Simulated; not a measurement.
# Na2ZnGaO4: a short molecular-dynamics run, part 2 of 2

Aim: set Na2ZnGaO4 (an element-swapped structure, 16 atoms, not relaxed) in motion for 40 steps of 1 fs at constant energy, with velocities drawn for 1200 K, and see how temperature, energy and positions respond.

DFT PBE, plane waves, PAW, scalar-relativistic, no spin polarisation. Earlier steps stand in the parts before.

### 4 What the atoms did

The trajectory, every 3 steps (energies from step 0); msd is the mean square displacement from the start, the centre of mass held:

| time (fs) | T (K) | potential energy change (meV/atom) | total energy change (meV/atom) | msd O (Å²) | msd Na (Å²) | msd Zn (Å²) | msd Ga (Å²) |
| --- | --- | --- | --- | --- | --- | --- | --- |
| 0.0 | 1200 | 0.0 | 0.00 | 0.000 | 0.000 | 0.000 | 0.000 |
| 3.0 | 1795 | -72.7 | -0.65 | 0.002 | 0.001 | 0.000 | 0.000 |
| 6.0 | 2967 | -215.9 | -1.74 | 0.013 | 0.004 | 0.002 | 0.001 |
| 9.0 | 3526 | -283.8 | -1.97 | 0.038 | 0.009 | 0.003 | 0.001 |
| 12.0 | 3115 | -233.4 | -1.32 | 0.078 | 0.016 | 0.005 | 0.003 |
| 15.0 | 2338 | -138.6 | -0.63 | 0.123 | 0.025 | 0.007 | 0.004 |
| 18.0 | 1884 | -83.4 | -0.57 | 0.163 | 0.034 | 0.008 | 0.005 |
| 21.0 | 1845 | -79.0 | -0.84 | 0.194 | 0.044 | 0.009 | 0.007 |
| 24.0 | 1932 | -89.7 | -0.97 | 0.215 | 0.053 | 0.010 | 0.008 |
| 27.0 | 1953 | -92.1 | -0.92 | 0.228 | 0.062 | 0.011 | 0.010 |
| 30.0 | 1919 | -88.0 | -0.80 | 0.232 | 0.069 | 0.012 | 0.012 |
| 33.0 | 1943 | -90.8 | -0.72 | 0.228 | 0.076 | 0.013 | 0.013 |
| 36.0 | 2093 | -109.0 | -0.77 | 0.216 | 0.083 | 0.014 | 0.015 |
| 39.0 | 2307 | -135.1 | -0.92 | 0.197 | 0.089 | 0.015 | 0.016 |
| 40.0 | 2366 | -142.2 | -0.98 | 0.190 | 0.091 | 0.016 | 0.017 |

time (fs), T (K) and a bar:
```
      0.0       1200 
      2.0       1473 ####
      3.0       1795 ########
      5.0       2594 ##################
      7.0       3264 ###########################
      9.0       3526 ##############################
     10.0       3480 #############################
     12.0       3115 #########################
     14.0       2586 ##################
     16.0       2132 ############
     17.0       1980 ##########
     19.0       1837 ########
     21.0       1845 ########
     23.0       1906 #########
     24.0       1932 #########
     26.0       1956 ##########
     28.0       1943 ##########
     30.0       1919 #########
     31.0       1915 #########
     33.0       1943 ##########
     35.0       2030 ###########
     37.0       2164 ############
     38.0       2238 #############
     40.0       2366 ###############
```

Pair distribution over the second half of the run:

| r (Å) | g Na–O |
| --- | --- |
| 0.68 | 0.00 |
| 0.84 | 0.00 |
| 1.00 | 0.00 |
| 1.16 | 0.00 |
| 1.32 | 0.00 |
| 1.48 | 0.00 |
| 1.64 | 0.00 |
| 1.80 | 0.77 |
| 1.96 | 3.19 |
| 2.12 | 4.49 |
| 2.28 | 1.63 |
| 2.44 | 0.86 |
| 2.60 | 0.41 |

First peaks of g(r) (not always the tallest), and, where a minimum follows, the mean number of second-named atoms round a first-named one up to the next minimum:

| pair | peak (Å) | height | minimum (Å) | neighbours |
| --- | --- | --- | --- | --- |
| Na–O | 2.04 | 5.0 | - | - |

### 5 Snapshots as a file

Positions (Å) and forces (eV/Å):

```xyz
16
Lattice="7.091 0.000 0.000 0.000 5.495 0.000 -0.009 0.000 5.293" Properties=species:S:1:pos:R:3:forces:R:3 pbc="T T T" time_fs=7.0 T=3264 dE=-4.0331
Na    5.284    3.821    5.254   -0.058   -0.201   -0.022
Na    1.737    1.689    2.668    0.095    0.057   -0.208
Na    3.567    0.932    5.217   -0.064    0.452    0.000
Na    0.002    4.425    2.704    0.000    0.125   -0.329
Zn    0.012    1.091    5.318    0.423   -0.192   -1.027
Zn    3.575    4.411    2.612    0.350    1.813    1.423
Ga    1.725    3.761   -0.013   -0.043    2.742    2.096
Ga    5.288    1.704    2.616    0.337   -0.808   -0.521
O     5.026    3.389    2.389    1.229    3.074   -1.345
O     1.575    2.152    4.910   -0.509   -5.537   -1.181
O     3.825    0.871    2.284   -2.712   -2.151   -0.828
O     0.273    4.703    4.964   -1.994    1.125   -0.501
O     6.735    1.185    1.805    2.082   -0.840    0.148
O     3.134    4.373    4.520    2.940    1.207   -1.340
O     2.128    3.870    1.783   -2.329   -0.542   -0.051
O     5.639    1.717    4.302    0.253   -0.322    3.686
16
Lattice="7.091 0.000 0.000 0.000 5.495 0.000 -0.009 0.000 5.293" Properties=species:S:1:pos:R:3:forces:R:3 pbc="T T T" time_fs=13.0 T=2855 dE=-3.2253
Na    5.286    3.820    5.234   -0.277   -0.181    0.093
Na    1.736    1.702    2.697   -0.025   -0.002   -0.393
Na    3.562    0.904    5.165    0.087    0.997    0.265
Na   -0.022    4.344    2.761    0.143    0.352   -0.485
Zn    0.014    1.120    5.339    1.347   -0.909   -2.629
Zn    3.588    4.396    2.595    0.022    4.773    2.607
Ga    1.714    3.758   -0.014    0.538    1.208    0.620
Ga    5.298    1.691    2.586   -0.135   -0.195    0.603
O     4.968    3.542    2.430    6.063   -3.368   -1.344
O     1.560    1.987    4.849    1.157    0.878    0.083
O     3.658    0.838    2.237    1.556    0.421   -0.232
O     0.120    4.781    4.953    1.348   -1.789   -0.078
O     6.886    1.135    1.723   -1.557    0.446    5.244
O     3.260    4.482    4.460   -1.014   -1.115    1.372
O     2.164    3.931    1.957   -6.736   -2.097   -3.919
O     5.707    1.717    4.445   -2.517    0.582   -1.807
16
Lattice="7.091 0.000 0.000 0.000 5.495 0.000 -0.009 0.000 5.293" Properties=species:S:1:pos:R:3:forces:R:3 pbc="T T T" time_fs=20.0 T=1828 dE=-1.2303
Na    5.282    3.814    5.213   -0.573   -0.269    0.332
Na    1.735    1.717    2.723   -0.099    0.160   -0.710
Na    3.559    0.892    5.111    0.298    1.880    0.758
Na   -0.048    4.256    2.819    0.488    0.646   -0.556
Zn    0.025    1.148    5.347    1.469   -1.486   -1.262
Zn    3.601    4.409    2.591   -1.804    2.899    0.619
Ga    1.704    3.761   -0.011    0.488    0.653    0.345
Ga    5.308    1.674    2.555   -0.352    0.057    0.847
O     5.056    3.638    2.441    4.882   -4.011   -1.250
O     1.574    1.814    4.779    2.021    3.357    0.770
O     3.503    0.809    2.175    3.531    1.172   -0.189
O    -0.025    4.826    4.938    2.757   -2.492    0.018
O     7.024    1.088    1.762   -2.657    0.646    4.876
O     3.382    4.579    4.426   -2.482   -2.777    2.037
O     2.039    3.949    2.062   -3.876   -1.527   -3.221
O     5.716    1.733    4.567   -4.091    1.093   -3.414
16
Lattice="7.091 0.000 0.000 0.000 5.495 0.000 -0.009 0.000 5.293" Properties=species:S:1:pos:R:3:forces:R:3 pbc="T T T" time_fs=27.0 T=1953 dE=-1.4740
Na    5.267    3.803    5.199   -0.667   -0.233    0.602
Na    1.732    1.735    2.735    0.322    0.331   -0.971
Na    3.561    0.917    5.071    0.501    1.885    0.904
Na   -0.062    4.182    2.867    1.442    1.334    0.026
Zn    0.046    1.166    5.346   -0.061   -1.180    0.411
Zn    3.603    4.442    2.592   -0.806    0.040   -0.493
Ga    1.697    3.770   -0.005    0.279    0.506    0.664
Ga    5.316    1.657    2.530   -0.163    0.265    0.894
O     5.273    3.619    2.414   -2.191   -2.371   -1.259
O     1.642    1.734    4.732    0.779    3.310    1.584
O     3.449    0.812    2.108    3.788    0.840   -0.055
O    -0.090    4.802    4.924    3.196   -1.332    0.384
O     7.084    1.059    1.935   -3.147    0.434    0.655
O     3.434    4.596    4.448   -2.768   -3.137    1.335
O     1.803    3.921    2.071    1.201   -0.581   -2.640
O     5.616    1.776    4.596   -1.704   -0.111   -2.043
16
Lattice="7.091 0.000 0.000 0.000 5.495 0.000 -0.009 0.000 5.293" Properties=species:S:1:pos:R:3:forces:R:3 pbc="T T T" time_fs=33.0 T=1943 dE=-1.4523
Na    5.244    3.791    5.196   -0.364    0.052    0.758
Na    1.735    1.756    2.729    0.744    0.222   -1.050
Na    3.571    0.969    5.052    0.545    0.729    0.704
Na   -0.052    4.140    2.908    1.634    2.020    1.050
Zn    0.065    1.175    5.346   -0.776   -0.919    0.359
Zn    3.600    4.472    2.590   -0.429   -0.368   -0.227
Ga    1.693    3.780    0.003    0.184    0.256    0.683
Ga    5.322    1.645    2.514   -0.484    0.183    1.057
O     5.422    3.545    2.361   -5.206   -1.776   -1.619
O     1.720    1.743    4.728   -0.878    3.041    1.890
O     3.491    0.834    2.050    3.256    0.427    0.283
O    -0.072    4.748    4.921    2.929   -0.389    0.750
O     7.064    1.044    2.107   -2.628   -0.014   -1.202
O     3.414    4.539    4.500   -2.675   -2.192    0.577
O     1.620    3.883    2.014    3.594   -0.279   -2.859
O     5.486    1.813    4.570    0.553   -0.993   -1.154
16
Lattice="7.091 0.000 0.000 0.000 5.495 0.000 -0.009 0.000 5.293" Properties=species:S:1:pos:R:3:forces:R:3 pbc="T T T" time_fs=40.0 T=2366 dE=-2.2757
Na    5.211    3.777    5.207    0.172    0.418    0.722
Na    1.751    1.784    2.702    0.690   -0.166   -0.822
Na    3.592    1.041    5.042   -0.080   -0.744    0.628
Na   -0.014    4.128    2.974   -0.084    1.486    0.590
Zn    0.081    1.178    5.348   -0.736   -0.856   -0.026
Zn    3.593    4.505    2.587   -0.320   -0.331    0.176
Ga    1.689    3.793    0.017    0.282   -0.421    0.143
Ga    5.325    1.630    2.501   -1.742   -0.343    1.310
O     5.462    3.415    2.257   -3.870    0.666   -1.101
O     1.785    1.836    4.773   -2.192    2.254    1.354
O     3.626    0.871    1.990    1.746   -0.317    0.665
O     0.026    4.676    4.938    1.410    0.616    0.954
O     6.975    1.025    2.276    0.013   -0.786   -1.819
O     3.319    4.416    4.573   -1.444   -0.491   -0.605
O     1.502    3.830    1.873    3.870    0.003   -1.521
O     5.351    1.830    4.508    2.285   -0.988   -0.647
```

### 6 What came out

What follows sums up all 2 parts.

| quantity | value |
| --- | --- |
| length | 40 steps of 1 fs |
| temperature, first and last step | 1200 and 2366 K |
| temperature, second half | mean 2000 K, from 1828 to 2366 K |
| potential energy, second half | -98 meV/atom from the start |
| largest change of the total energy | 2.02 meV/atom |
| mean square displacement, second half | O 0.215, Na 0.068, Zn 0.012, Ga 0.012 Å² |

The temperature starts at 1200 K and averages 2000 K in the second half, where it still rises, from 1828 to 2366 K; the start was no minimum (force components up to 8.6 eV/Å), and the potential energy that it sheds (98 meV/atom) turns into motion. The total energy strays from its start by at most 2.02 meV/atom, 0.7 % of the mean kinetic energy, which is good for a step of 1 fs. The farthest move is 0.60 Å against a mean nearest distance of 1.6 Å: a large displacement, and the run is too short to tell whether atoms leave their places. Settings off the usual here: scf.lower_state_search, kpoints.mp_grid.grid; they were drawn at random, not all are sound, and the numbers needn't be the system's own. A run of 40 fs with 16 atoms shows the motion but fixes no equilibrium value. The k-mesh is coarse for this cell.

The run behind this (16 atoms in its input) took 2.7 min (wall time) on 2 threads of Arm Neoverse N1, with a peak memory of 0.6 GiB. Launch command: `dft run input.yaml --threads 2 --pin off --max-ram 2560MiB --backend cpu --events-out ev --progress --plain --runs-dir out`. The host was shared, so the time is rough. The program was a development build.
